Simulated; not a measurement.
# AsH3: a trial structure relaxed, part 2 of 4

Where does AsH3 go from the start given, BiF3 (D0_3) type (Fm-3m, No. 225)?

DFT PBE, scalar-relativistic, plane waves, PAW. Earlier steps stand in the parts before.

## (3) A loose first relaxation (candidate A)

input.yaml, as its differences from that of step 2:

```diff
@@ -23 +23,6 @@
   eigenvalues: true
+relax:
+  adjacent_minimum: "off"
+  f_tol: 0.04
+  max_steps: 70
+  cell: { stress_tol: 0.4 }
```

The run is started by

```console
$ dft run input.yaml --threads 1 --pin off --max-ram 2560MiB --backend cpu --events-out ev --progress --plain --runs-dir out
```

Log:

```text
Warning: RAYON_NUM_THREADS=1 ignored (pool sized by the plan → 1); use --threads N
Engine: dft, aarch64-unknown-linux-gnu
Pseudopotentials: kind: paw
Pseudopotential: H, paw, valence charge 1, recommended cutoff 420 eV (normal), H.paw
Pseudopotential: As, paw, valence charge 15, recommended cutoff 420 eV (normal), As.paw
Functional definition: PBE
  parameter kappa = 0.804
  parameter beta = 0.06672455060314922
  exchange = pbe_x(kappa = kappa, mu = beta*pi^2/3)
  correlation = pbe_c(beta = beta)
Crystal: 4 atoms, lattice volume = 66.643 Å³
Basis set: ecut = 420 eV, 1291 PW (Γ), exchange–correlation on 64×64×64 points (8 copies of the dense FFT grid, shifted against one another)
Bands: 13, of which v1, the nominal top of the filled ones, is band 9 counted from 1 (8 counted from 0)
Symmetry: 48 space group operations
Space group: Fm-3m (ITA 225), of the structure as read, at distance tolerance 4.1e-5 Å
k-points: 16 of 216
Non-local potential: H, projectors of the file, l = 0: 2, l = 1: 1
Non-local potential: As, projectors of the file, l = 0: 2, l = 1: 2, l = 2: 3, l = 3: 1
PAW form: soft (Blöchl's): semilocal exchange-correlation on the pseudo side does not see the compensation charge
PAW one-centre angular grid: H, 110 points (default); XC on 64 Gauss nodes
PAW one-centre angular grid: As, 590 points (default); XC on 64 Gauss nodes
Initial density: superposition of atomic densities (neutral atoms: chi_scale 0, normalization atom), corrected by the library's trained network
Initial wavefunctions: pseudopotential atomic-orbital guess
Functional: x = pbe(κ = 0.804, μ = 0.2195149727645171), c = pbe(β = 0.06672455060314922)
SCF iter   1: F=—  HF=-4896.153213 eV  |F-HF|=—  |Δ(HF+E_count)|=         —  Δρ=9.94e-3  dr2=1.17e-1  ethr=1.77e-3  ⟨swp⟩=4.9  Hψ=1025  notcnv=0
preconditioner: auto → Kerker (q_TF=auto, 2.194 Å⁻¹)  [metal: Δε(μ)=0.073 eV  Ē_g=6.809 eV  σ=0.100 eV  W_gap=0.36  n_scr=14 (ndim 8)  ℏωp=12.9 eV  f_vac=0.000  D(μ)=4.12/eV (n_scr^D=50)]
SCF iter   2: F=—  HF=-4896.142024 eV  |F-HF|=—  |Δ(HF+E_count)|=   1.12e-2  Δρ=5.15e-3  dr2=3.03e-2  ethr=6.49e-4  ⟨swp⟩=1.1  Hψ=337  notcnv=0
preconditioner: auto → none  [insulator: Δε(μ)=0.111 eV  Ē_g=6.779 eV  σ=0.100 eV  W_gap=0.54  n_scr=14 (ndim 8)  ℏωp=12.9 eV  f_vac=0.000  D(μ)=4.19/eV (n_scr^D=50)  ε∞_Penn≈4.6]
SCF iter   3: F=—  HF=-4896.138760 eV  |F-HF|=—  |Δ(HF+E_count)|=   3.26e-3  Δρ=6.97e-4  dr2=4.42e-4  ethr=1.69e-4  ⟨swp⟩=1.1  Hψ=209  notcnv=0
SCF iter   4: F=—  HF=-4896.138819 eV  |F-HF|=—  |Δ(HF+E_count)|=   5.90e-5  Δρ=3.56e-4  dr2=9.08e-5  ethr=2.46e-6  ⟨swp⟩=1.1  Hψ=209  notcnv=0
SCF iter   5: F=—  HF=-4896.138875 eV  |F-HF|=—  |Δ(HF+E_count)|=   5.65e-5  Δρ=5.82e-5  dr2=4.62e-6  ethr=5.04e-7  ⟨swp⟩=2.0  Hψ=240  notcnv=0
SCF iter   6: F=—  HF=-4896.138876 eV  |F-HF|=—  |Δ(HF+E_count)|=   5.19e-7  Δρ=1.05e-5  dr2=1.25e-7  ethr=2.57e-8  ⟨swp⟩=2.1  Hψ=262  notcnv=0
SCF iter   7: F=-4896.138876 eV  HF=-4896.138876 eV  |F-HF|=1.70e-8  |Δ(HF+E_count)|=   3.02e-8  Δρ=4.18e-6  dr2=2.37e-8  ethr=5.56e-10  ⟨swp⟩=3.3  Hψ=573  notcnv=0
SCF 1 converged in 7 iterations: F = -4896.138876 eV  dr2 = 2.37e-8
relax step   1: F+E_penalty+E_count = -4896.13887552 eV  Δ(F+E_penalty+E_count) = +0.000e0 eV  max|allowed force component| = 4.969e-20 eV/Å  Δτ_max = 0.0000 Å  P = -14.180 GPa  Ω = 66.643 Å³  (7 SCF iters, dr2 threshold 1.00e-7 eV, accepted)
Crystal: 4 atoms, lattice volume = 57.364 Å³
Basis set: ecut = 420 eV, 1139 PW (Γ), exchange–correlation on 64×64×64 points (8 copies of the dense FFT grid, shifted against one another)
Initial density: handed on by an earlier stage of this run
Initial wavefunctions: those handed on with the density
iter 1 solved again at ethr=3.84e-4 eV; its pass at ethr=3.10e-3 eV (dr2=6.90e-2 eV) is discarded
SCF iter   1: F=—  HF=-4897.030387 eV  |F-HF|=—  |Δ(HF+E_count)|=         —  Δρ=8.31e-3  dr2=6.90e-2  ethr=3.84e-4  ⟨swp⟩=1.0  Hψ=1369  notcnv=0
preconditioner: auto → Kerker (q_TF=auto, 2.249 Å⁻¹)  [metal: Δε(μ)=0.098 eV  Ē_g=7.331 eV  σ=0.100 eV  W_gap=0.46  n_scr=14 (ndim 8)  ℏωp=13.9 eV  f_vac=0.000  D(μ)=3.57/eV (n_scr^D=26)]
SCF iter   2: F=—  HF=-4897.023991 eV  |F-HF|=—  |Δ(HF+E_count)|=   6.40e-3  Δρ=5.24e-3  dr2=2.75e-2  ethr=3.84e-4  ⟨swp⟩=1.0  Hψ=208  notcnv=0
preconditioner: auto → none  [insulator: Δε(μ)=0.136 eV  Ē_g=7.334 eV  σ=0.100 eV  W_gap=0.57  n_scr=14 (ndim 8)  ℏωp=13.9 eV  f_vac=0.000  D(μ)=3.11/eV (n_scr^D=26)  ε∞_Penn≈4.6]
SCF iter   3: F=—  HF=-4897.019716 eV  |F-HF|=—  |Δ(HF+E_count)|=   4.27e-3  Δρ=8.83e-4  dr2=5.33e-4  ethr=1.53e-4  ⟨swp⟩=1.0  Hψ=208  notcnv=0
SCF iter   4: F=—  HF=-4897.019772 eV  |F-HF|=—  |Δ(HF+E_count)|=   5.59e-5  Δρ=3.89e-4  dr2=4.93e-5  ethr=2.96e-6  ⟨swp⟩=2.4  Hψ=350  notcnv=0
SCF iter   5: F=—  HF=-4897.019847 eV  |F-HF|=—  |Δ(HF+E_count)|=   7.48e-5  Δρ=1.02e-4  dr2=1.07e-5  ethr=2.74e-7  ⟨swp⟩=3.0  Hψ=376  notcnv=0
SCF iter   6: F=—  HF=-4897.019844 eV  |F-HF|=—  |Δ(HF+E_count)|=   3.07e-6  Δρ=3.01e-5  dr2=9.19e-7  ethr=5.93e-8  ⟨swp⟩=2.1  Hψ=298  notcnv=0
SCF iter   7: F=-4897.019844 eV  HF=-4897.019844 eV  |F-HF|=4.50e-8  |Δ(HF+E_count)|=   1.32e-7  Δρ=7.16e-6  dr2=6.15e-8  ethr=2.22e-9  ⟨swp⟩=5.0  Hψ=887  notcnv=0
SCF 2 converged in 7 iterations: F = -4897.019844 eV  dr2 = 6.15e-8
relax step   2: F+E_penalty+E_count = -4897.01984374 eV  Δ(F+E_penalty+E_count) = -8.810e-1 eV  max|allowed force component| = 3.840e-19 eV/Å  Δτ_max = 0.0000 Å  P = -16.060 GPa  Ω = 57.364 Å³  energy of the carried Pulay correction = +4.593e-3 eV  (7 SCF iters, dr2 threshold 4.00e-7 eV, accepted)
Crystal: 4 atoms, lattice volume = 48.988 Å³
Basis set: ecut = 420 eV, 941 PW (Γ), exchange–correlation on 64×64×64 points (8 copies of the dense FFT grid, shifted against one another)
iter 1 solved again at ethr=2.46e-4 eV; its pass at ethr=3.10e-3 eV (dr2=4.43e-2 eV) is discarded
SCF iter   1: F=—  HF=-4897.907392 eV  |F-HF|=—  |Δ(HF+E_count)|=         —  Δρ=7.86e-3  dr2=4.43e-2  ethr=2.46e-4  ⟨swp⟩=1.0  Hψ=1362  notcnv=0
preconditioner: auto → Kerker (q_TF=auto, 2.309 Å⁻¹)  [metal: Δε(μ)=0.089 eV  Ē_g=8.018 eV  σ=0.100 eV  W_gap=0.42  n_scr=14 (ndim 8)  ℏωp=15.0 eV  f_vac=0.000  D(μ)=3.65/eV (n_scr^D=50)]
SCF iter   2: F=—  HF=-4897.903213 eV  |F-HF|=—  |Δ(HF+E_count)|=   4.18e-3  Δρ=5.13e-3  dr2=1.91e-2  ethr=2.46e-4  ⟨swp⟩=1.0  Hψ=208  notcnv=0
preconditioner: auto → none  [insulator: Δε(μ)=0.117 eV  Ē_g=8.020 eV  σ=0.100 eV  W_gap=0.52  n_scr=14 (ndim 8)  ℏωp=15.0 eV  f_vac=0.000  D(μ)=3.22/eV (n_scr^D=26)  ε∞_Penn≈4.5]
SCF iter   3: F=—  HF=-4897.899780 eV  |F-HF|=—  |Δ(HF+E_count)|=   3.43e-3  Δρ=9.31e-4  dr2=5.48e-4  ethr=1.06e-4  ⟨swp⟩=1.1  Hψ=209  notcnv=0
SCF iter   4: F=—  HF=-4897.899806 eV  |F-HF|=—  |Δ(HF+E_count)|=   2.55e-5  Δρ=3.49e-4  dr2=5.29e-5  ethr=3.05e-6  ⟨swp⟩=1.4  Hψ=220  notcnv=0
SCF iter   5: F=—  HF=-4897.899828 eV  |F-HF|=—  |Δ(HF+E_count)|=   2.23e-5  Δρ=2.83e-5  dr2=3.21e-7  ethr=2.94e-7  ⟨swp⟩=2.4  Hψ=266  notcnv=0
SCF iter   6: F=-4897.899827 eV  HF=-4897.899828 eV  |F-HF|=1.51e-7  |Δ(HF+E_count)|=   2.48e-7  Δρ=1.42e-5  dr2=1.30e-7  ethr=1.78e-9  ⟨swp⟩=5.1  Hψ=936  notcnv=0
SCF 3 converged in 6 iterations: F = -4897.899827 eV  dr2 = 1.30e-7
relax step   3: F+E_penalty+E_count = -4897.89982745 eV  Δ(F+E_penalty+E_count) = -8.800e-1 eV  max|allowed force component| = 3.772e-19 eV/Å  Δτ_max = 0.0000 Å  P = -17.267 GPa  Ω = 48.988 Å³  energy of the carried Pulay correction = +9.375e-3 eV  (6 SCF iters, dr2 threshold 4.00e-7 eV, accepted)
Crystal: 4 atoms, lattice volume = 41.471 Å³
Basis set: ecut = 420 eV, 869 PW (Γ), exchange–correlation on 64×64×64 points (8 copies of the dense FFT grid, shifted against one another)
iter 1 solved again at ethr=3.03e-4 eV; its pass at ethr=3.10e-3 eV (dr2=5.45e-2 eV) is discarded
SCF iter   1: F=—  HF=-4898.721320 eV  |F-HF|=—  |Δ(HF+E_count)|=         —  Δρ=1.02e-2  dr2=5.45e-2  ethr=3.03e-4  ⟨swp⟩=1.0  Hψ=1375  notcnv=0
preconditioner: auto → none  [insulator: Δε(μ)=0.265 eV  Ē_g=8.919 eV  σ=0.100 eV  W_gap=0.50  n_scr=14 (ndim 8)  ℏωp=16.3 eV  f_vac=0.000  D(μ)=4.42/eV (n_scr^D=58)  ε∞_Penn≈4.3]
SCF iter   2: F=—  HF=-4898.716045 eV  |F-HF|=—  |Δ(HF+E_count)|=   5.28e-3  Δρ=6.28e-3  dr2=2.01e-2  ethr=3.03e-4  ⟨swp⟩=1.0  Hψ=208  notcnv=0
SCF iter   3: F=—  HF=-4898.712950 eV  |F-HF|=—  |Δ(HF+E_count)|=   3.10e-3  Δρ=1.18e-3  dr2=4.35e-4  ethr=1.12e-4  ⟨swp⟩=1.0  Hψ=208  notcnv=0
SCF iter   4: F=—  HF=-4898.713186 eV  |F-HF|=—  |Δ(HF+E_count)|=   2.37e-4  Δρ=2.99e-4  dr2=2.34e-5  ethr=2.42e-6  ⟨swp⟩=2.9  Hψ=357  notcnv=0
SCF iter   5: F=—  HF=-4898.713204 eV  |F-HF|=—  |Δ(HF+E_count)|=   1.78e-5  Δρ=1.00e-4  dr2=6.01e-6  ethr=1.30e-7  ⟨swp⟩=2.0  Hψ=351  notcnv=0
SCF iter   6: F=-4898.713203 eV  HF=-4898.713204 eV  |F-HF|=9.89e-8  |Δ(HF+E_count)|=   4.73e-7  Δρ=2.26e-5  dr2=2.60e-7  ethr=2.22e-9  ⟨swp⟩=3.4  Hψ=810  notcnv=0
SCF 4 converged in 6 iterations: F = -4898.713203 eV  dr2 = 2.60e-7
relax step   4: F+E_penalty+E_count = -4898.71320342 eV  Δ(F+E_penalty+E_count) = -8.134e-1 eV  max|allowed force component| = 1.897e-19 eV/Å  Δτ_max = 0.0000 Å  P = -16.792 GPa  Ω = 41.471 Å³  energy of the carried Pulay correction = +1.430e-2 eV  (6 SCF iters, dr2 threshold 4.00e-7 eV, accepted)
Crystal: 4 atoms, lattice volume = 34.765 Å³
Basis set: ecut = 420 eV, 645 PW (Γ), exchange–correlation on 64×64×64 points (8 copies of the dense FFT grid, shifted against one another)
iter 1 solved again at ethr=6.24e-4 eV; its pass at ethr=3.10e-3 eV (dr2=1.12e-1 eV) is discarded
SCF iter   1: F=—  HF=-4899.372350 eV  |F-HF|=—  |Δ(HF+E_count)|=         —  Δρ=1.69e-2  dr2=1.12e-1  ethr=6.24e-4  ⟨swp⟩=1.1  Hψ=1376  notcnv=0
preconditioner: auto → Kerker (q_TF=auto, 2.445 Å⁻¹)  [metal: Δε(μ)=0.028 eV  Ē_g=9.920 eV  σ=0.100 eV  W_gap=0.16  n_scr=14 (ndim 8)  ℏωp=17.8 eV  f_vac=0.000  D(μ)=4.34/eV (n_scr^D=58)]
SCF iter   2: F=—  HF=-4899.363261 eV  |F-HF|=—  |Δ(HF+E_count)|=   9.09e-3  Δρ=1.10e-2  dr2=4.79e-2  ethr=6.24e-4  ⟨swp⟩=1.0  Hψ=208  notcnv=0
preconditioner: auto → none  [insulator: Δε(μ)=0.322 eV  Ē_g=9.955 eV  σ=0.100 eV  W_gap=0.53  n_scr=14 (ndim 8)  ℏωp=17.8 eV  f_vac=0.000  D(μ)=4.60/eV (n_scr^D=64)  ε∞_Penn≈4.2]
SCF iter   3: F=—  HF=-4899.356473 eV  |F-HF|=—  |Δ(HF+E_count)|=   6.79e-3  Δρ=1.05e-3  dr2=2.40e-4  ethr=2.66e-4  ⟨swp⟩=1.8  Hψ=220  notcnv=0
SCF iter   4: F=—  HF=-4899.356709 eV  |F-HF|=—  |Δ(HF+E_count)|=   2.35e-4  Δρ=3.15e-4  dr2=2.51e-5  ethr=1.33e-6  ⟨swp⟩=2.0  Hψ=350  notcnv=0
SCF iter   5: F=—  HF=-4899.356723 eV  |F-HF|=—  |Δ(HF+E_count)|=   1.41e-5  Δρ=7.19e-5  dr2=7.21e-7  ethr=1.40e-7  ⟨swp⟩=2.0  Hψ=347  notcnv=0
SCF iter   6: F=-4899.356724 eV  HF=-4899.356724 eV  |F-HF|=1.22e-8  |Δ(HF+E_count)|=   1.16e-6  Δρ=9.52e-6  dr2=1.24e-8  ethr=2.22e-9  ⟨swp⟩=5.1  Hψ=940  notcnv=0
SCF 5 converged in 6 iterations: F = -4899.356724 eV  dr2 = 1.24e-8
relax step   5: F+E_penalty+E_count = -4899.35672411 eV  Δ(F+E_penalty+E_count) = -6.435e-1 eV  max|allowed force component| = 4.156e-19 eV/Å  Δτ_max = 0.0000 Å  P = -12.843 GPa  Ω = 34.765 Å³  energy of the carried Pulay correction = +1.929e-2 eV  (6 SCF iters, dr2 threshold 4.00e-7 eV, accepted)
Crystal: 4 atoms, lattice volume = 28.681 Å³
Basis set: ecut = 420 eV, 537 PW (Γ), exchange–correlation on 64×64×64 points (8 copies of the dense FFT grid, shifted against one another)
iter 1 solved again at ethr=7.76e-4 eV; its pass at ethr=3.10e-3 eV (dr2=1.40e-1 eV) is discarded
SCF iter   1: F=—  HF=-4899.705348 eV  |F-HF|=—  |Δ(HF+E_count)|=         —  Δρ=2.24e-2  dr2=1.40e-1  ethr=7.76e-4  ⟨swp⟩=1.0  Hψ=1379  notcnv=0
preconditioner: auto → none  [metal: Δε(μ)=0.106 eV  Ē_g=11.244 eV  σ=0.100 eV  W_gap=0.45  n_scr=8 (ndim 8)  ℏωp=19.6 eV  f_vac=0.000  D(μ)=2.16/eV (n_scr^D=26)]
SCF iter   2: F=—  HF=-4899.683677 eV  |F-HF|=—  |Δ(HF+E_count)|=   2.17e-2  Δρ=1.11e-2  dr2=3.19e-2  ethr=7.76e-4  ⟨swp⟩=2.0  Hψ=230  notcnv=0
SCF iter   3: F=—  HF=-4899.678535 eV  |F-HF|=—  |Δ(HF+E_count)|=   5.14e-3  Δρ=9.96e-4  dr2=3.04e-4  ethr=1.77e-4  ⟨swp⟩=2.0  Hψ=226  notcnv=0
SCF iter   4: F=—  HF=-4899.678672 eV  |F-HF|=—  |Δ(HF+E_count)|=   1.37e-4  Δρ=8.18e-4  dr2=2.42e-4  ethr=1.69e-6  ⟨swp⟩=2.1  Hψ=271  notcnv=0
SCF iter   5: F=—  HF=-4899.678643 eV  |F-HF|=—  |Δ(HF+E_count)|=   2.92e-5  Δρ=4.97e-4  dr2=8.85e-5  ethr=1.34e-6  ⟨swp⟩=1.0  Hψ=208  notcnv=0
SCF iter   6: F=—  HF=-4899.678628 eV  |F-HF|=—  |Δ(HF+E_count)|=   1.46e-5  Δρ=1.10e-4  dr2=4.33e-6  ethr=4.92e-7  ⟨swp⟩=1.0  Hψ=208  notcnv=0
SCF iter   7: F=-4899.678628 eV  HF=-4899.678628 eV  |F-HF|=3.83e-8  |Δ(HF+E_count)|=   7.11e-7  Δρ=1.28e-5  dr2=5.70e-8  ethr=2.22e-9  ⟨swp⟩=3.0  Hψ=693  notcnv=0
SCF 6 converged in 7 iterations: F = -4899.678628 eV  dr2 = 5.70e-8
relax step   6: F+E_penalty+E_count = -4899.67862774 eV  Δ(F+E_penalty+E_count) = -3.219e-1 eV  max|allowed force component| = 1.988e-19 eV/Å  Δτ_max = 0.0000 Å  P = -1.899 GPa  Ω = 28.681 Å³  energy of the carried Pulay correction = +2.438e-2 eV  (7 SCF iters, dr2 threshold 4.00e-7 eV, accepted)
Crystal: 4 atoms, lattice volume = 28.045 Å³
iter 1 solved again at ethr=1.79e-5 eV; its pass at ethr=3.10e-3 eV (dr2=3.22e-3 eV) is discarded
SCF iter   1: F=—  HF=-4899.683410 eV  |F-HF|=—  |Δ(HF+E_count)|=         —  Δρ=3.43e-3  dr2=3.25e-3  ethr=1.79e-5  ⟨swp⟩=1.0  Hψ=1228  notcnv=0
preconditioner: auto → none  [insulator: Δε(μ)=0.101 eV  Ē_g=11.404 eV  σ=0.100 eV  W_gap=0.52  n_scr=8 (ndim 8)  ℏωp=19.8 eV  f_vac=0.000  D(μ)=3.59/eV (n_scr^D=58)  ε∞_Penn≈4.0]
SCF iter   2: F=—  HF=-4899.683047 eV  |F-HF|=—  |Δ(HF+E_count)|=   3.63e-4  Δρ=2.07e-3  dr2=1.16e-3  ethr=1.79e-5  ⟨swp⟩=1.0  Hψ=208  notcnv=0
SCF iter   3: F=—  HF=-4899.682856 eV  |F-HF|=—  |Δ(HF+E_count)|=   1.91e-4  Δρ=2.09e-4  dr2=5.12e-6  ethr=6.43e-6  ⟨swp⟩=1.0  Hψ=208  notcnv=0
SCF iter   4: F=—  HF=-4899.682861 eV  |F-HF|=—  |Δ(HF+E_count)|=   5.77e-6  Δρ=8.75e-5  dr2=1.50e-6  ethr=2.84e-8  ⟨swp⟩=2.0  Hψ=351  notcnv=0
iter 5 did not close the SCF: its close was put off for the readings that it lacked (scf_convergence_deferred on its scf_iter line)
SCF iter   5: F=-4899.682862 eV  HF=-4899.682862 eV  |F-HF|=2.18e-8  |Δ(HF+E_count)|=   6.02e-7  Δρ=1.43e-5  dr2=2.38e-8  ethr=8.35e-9  ⟨swp⟩=2.1  Hψ=346  notcnv=0
SCF iter   6: F=-4899.682862 eV  HF=-4899.682862 eV  |F-HF|=6.37e-12  |Δ(HF+E_count)|=   2.92e-8  Δρ=1.10e-6  dr2=2.09e-10  ethr=1.32e-10  ⟨swp⟩=1.2  Hψ=569  notcnv=0
SCF 7 converged in 6 iterations: F = -4899.682862 eV  dr2 = 2.09e-10
relax step   7: F+E_penalty+E_count = -4899.68286208 eV  Δ(F+E_penalty+E_count) = -4.234e-3 eV  max|allowed force component| = 3.614e-19 eV/Å  Δτ_max = 0.0000 Å  P = +0.086 GPa  Ω = 28.045 Å³  energy of the carried Pulay correction = +2.494e-2 eV  (6 SCF iters, dr2 threshold 4.00e-7 eV, accepted)
Basis set: ecut = 420 eV, 537 PW (Γ), exchange–correlation on 48×48×48 points (8 copies of the dense FFT grid, shifted against one another)
Initial wavefunctions: pseudopotential atomic-orbital guess (no wavefunctions were taken with the density)
iter 1 solved again at ethr=1.97e-7 eV; its pass at ethr=3.10e-3 eV (dr2=3.54e-5 eV) is discarded
SCF iter   1: F=—  HF=-4899.675898 eV  |F-HF|=—  |Δ(HF+E_count)|=         —  Δρ=7.01e-4  dr2=1.94e-5  ethr=1.97e-7  ⟨swp⟩=2.2  Hψ=1467  notcnv=0
preconditioner: auto → none  [metal: Δε(μ)=0.077 eV  Ē_g=11.404 eV  σ=0.100 eV  W_gap=0.41  n_scr=8 (ndim 8)  ℏωp=19.8 eV  f_vac=0.000  D(μ)=3.77/eV (n_scr^D=58)]
SCF iter   2: F=—  HF=-4899.675968 eV  |F-HF|=—  |Δ(HF+E_count)|=   7.03e-5  Δρ=3.57e-4  dr2=5.06e-6  ethr=1.08e-7  ⟨swp⟩=2.9  Hψ=355  notcnv=0
SCF iter   3: F=—  HF=-4899.675993 eV  |F-HF|=—  |Δ(HF+E_count)|=   2.48e-5  Δρ=6.68e-5  dr2=4.50e-7  ethr=2.81e-8  ⟨swp⟩=2.0  Hψ=264  notcnv=0
SCF iter   4: F=—  HF=-4899.675994 eV  |F-HF|=—  |Δ(HF+E_count)|=   1.19e-6  Δρ=9.90e-6  dr2=1.81e-8  ethr=2.50e-9  ⟨swp⟩=2.8  Hψ=363  notcnv=0
iter 5 did not close the SCF: its close was put off for the readings that it lacked (scf_convergence_deferred on its scf_iter line)
SCF iter   5: F=-4899.675994 eV  HF=-4899.675994 eV  |F-HF|=1.56e-10  |Δ(HF+E_count)|=   1.23e-8  Δρ=1.78e-6  dr2=6.78e-10  ethr=1.01e-10  ⟨swp⟩=2.2  Hψ=250  notcnv=0
SCF iter   6: F=-4899.675994 eV  HF=-4899.675994 eV  |F-HF|=8.19e-12  |Δ(HF+E_count)|=  1.39e-10  Δρ=2.93e-7  dr2=2.05e-11  ethr=3.77e-12  ⟨swp⟩=1.9  Hψ=590  notcnv=0
SCF 8 converged in 6 iterations: F = -4899.675994 eV  dr2 = 2.05e-11
relax step   8: F+E_penalty+E_count = -4899.67599395 eV  Δ(F+E_penalty+E_count) = +6.868e-3 eV  max|allowed force component| = 1.039e-19 eV/Å  Δτ_max = 0.0000 Å  P = -0.029 GPa  Ω = 28.045 Å³  stress off target by 2.89e-2 GPa  SCF on the basis re-selected at this cell (its energy is not comparable with the rows above)  (6 SCF iters)
basis re-selected at this cell: Δ(F+E_penalty+E_count) = +6.868e-3 eV, ΔP = -0.115 GPa vs the last step (what re-selecting the basis moved, of the pressure what is left beyond the Pulay correction that the steps carried, after the strain that the cell walked since its last selection, with what the two solves' SCF thresholds leave and, on support functions, any second-order correction that the steps lacked; it is no measure of the basis error at this ecutwfc). The dense FFT grid was sized anew with the basis: this SCF ran on 24×24×24 points, the steps before it on 32×32×32, so part of this shift can come from that change (see relax.cell in the input reference). This SCF's stress stands 2.89e-2 GPa from its target on what of the cell is left free (relax.cell.stress_tol is 4.00e-1 GPa) and its largest allowed force component is 1.04e-19 eV/Å (relax.f_tol is 4.00e-2 eV/Å): within both
SCF converged after 6 iterations
Free energy (F): -4899.675994 eV
Harris-Foulkes:  -4899.675994 eV  (|F-HF|=8.19e-12)
Internal energy: -4899.657189 eV  (E = F + TS)
E sigma→0 (E₀):  -4899.666591 eV
Entropy (-TS):   -0.018805 eV (-4.701 meV/atom)
Fermi energy:    9.397359 eV
--- Per-component energies (eV) ---
  E_band       = -246.073736
  E_kinetic    = 140.104047
  E_local      = -1647.724851  (includes V_loc(G=0)·N_el)
  E_nonlocal   = -666.749271
  E_hartree    = 904.857562
  E_xc         = -105.318524
  E_vxc        = -113.134013  (∫ρ·V_xc dr)
  E_paw        = -1835.594097  (= ΣΔE_a)
  E_vpaw       = 231.718571  (= ΣTr[D̂ρ^β])
  E_aug_tail   = -0.003226  (compensation charges beyond the density's cutoff)
  E_ewald      = -1689.228830
  E_smearing   = -0.018805  (= −TS)
  E_closure    = -0.000000  (closes the sum)
  Σ components = -4899.675994   (vs F -4899.675994, Δ=0.00e0)
--- Forces (eV/Å), atoms counted from 1 ---
  atom   1  H      0.00000000     0.00000000     0.00000000
  atom   2  H      0.00000000    -0.00000000     0.00000000
  atom   3  H     -0.00000000     0.00000000     0.00000000
  atom   4  As    -0.00000000    -0.00000000    -0.00000000
  max |Σ_I F_I| component: 1.26e-19 eV/Å
--- Stress (GPa, compression-positive) ---
       -0.028936       0.000000       0.000000
        0.000000      -0.028936      -0.000000
        0.000000      -0.000000      -0.028936
  P = ⅓ Tr σ = -0.0289 GPa (-0.289 kbar)
--- Band table (eV; the first three rows and the last of 16) ---
  k-point 0: bands = ["-27.2953", "-27.2953", "-27.2953", "-27.2885", "-27.2885", "-5.9777", "9.7453", "10.2903", "11.4274", "11.4274", "11.4274", "14.4301", "17.6122"]
  k-point 1: bands = ["-27.2952", "-27.2941", "-27.2941", "-27.2883", "-27.2883", "-5.4784", "6.8747", "9.2392", "11.0517", "11.0517", "12.2881", "14.4842", "18.2303"]
  k-point 2: bands = ["-27.2949", "-27.2933", "-27.2933", "-27.2862", "-27.2862", "-4.0362", "2.7171", "8.8680", "10.5051", "10.5051", "10.9708", "16.7350", "17.3392"]
  k-point 15: bands = ["-27.2970", "-27.2917", "-27.2886", "-27.2855", "-27.2844", "-0.8583", "1.7432", "3.8009", "4.6211", "11.2174", "11.8027", "16.7666", "20.4179"]
--- Relaxed structure (7 steps of the walk, 7 accepted, 1 SCFs on fresh bases) ---
  F+E_penalty+E_count = -4899.67599395 eV   max|allowed force component| = 1.039e-19 eV/Å   (the final SCF, on the basis selected at the relaxed cell)
  cell:  # Å, volume = 28.0449 Å³
    - [3.0635925525385893e-33, 2.411430414393787, 2.411430414393787]
    - [2.411430414393787, 2.9119253838516996e-33, 2.411430414393787]
    - [2.411430414393787, 2.411430414393787, 1.0521147096049255e-33]
  atoms:
    - { symbol: H, position: [0.49999999999999994, 0.49999999999999994, 0.49999999999999994] }
    - { symbol: H, position: [0.24999999999999997, 0.24999999999999997, 0.24999999999999997] }
    - { symbol: H, position: [0.7499999999999998, 0.7499999999999998, 0.7499999999999998] }
    - { symbol: As, position: [7.455154046911199e-35, -6.442732672227204e-35, -2.0317986181549112e-35] }
```

It took 7.2 s on 1 thread of Arm Neoverse V2, shared host; peak memory 0.3 GiB.

The steps of the relaxation:

```csv
step,E - E(step 1) (eV/cell),largest force component (eV/Å),pressure (GPa),volume (Å³)
1,0.0000,0.0000,-14.18,66.64
2,-0.8810,0.0000,-16.06,57.36
3,-1.7610,0.0000,-17.27,48.99
4,-2.5743,0.0000,-16.79,41.47
5,-3.2178,0.0000,-12.84,34.76
6,-3.5398,0.0000,-1.90,28.68
7,-3.5440,0.0000,0.09,28.04
8,-3.5371,0.0000,-0.03,28.04
```

Step 1 is the start. Step 8 repeats the geometry before it on a plane-wave basis chosen anew for that cell, so its energy need not be comparable with the rows above.

Lengths and angles in the start's conventional setting:

|  | before | after | change |
| --- | --- | --- | --- |
| a (Å) | 6.436 | 4.823 | -25.1 % |
| b (Å) | 6.436 | 4.823 | -25.1 % |
| c (Å) | 6.436 | 4.823 | -25.1 % |
| volume (Å³/atom) | 16.66 | 7.01 | -57.9 % |
| shortest distance (Å) | 2.787 | 2.088 | -25.1 % |
| space group (0.01 Å) | Fm-3m | Fm-3m | same |

The run keeps the 48 symmetry operations of the start, so it could not have lowered the symmetry.

(Continued in part 3 of 4.)
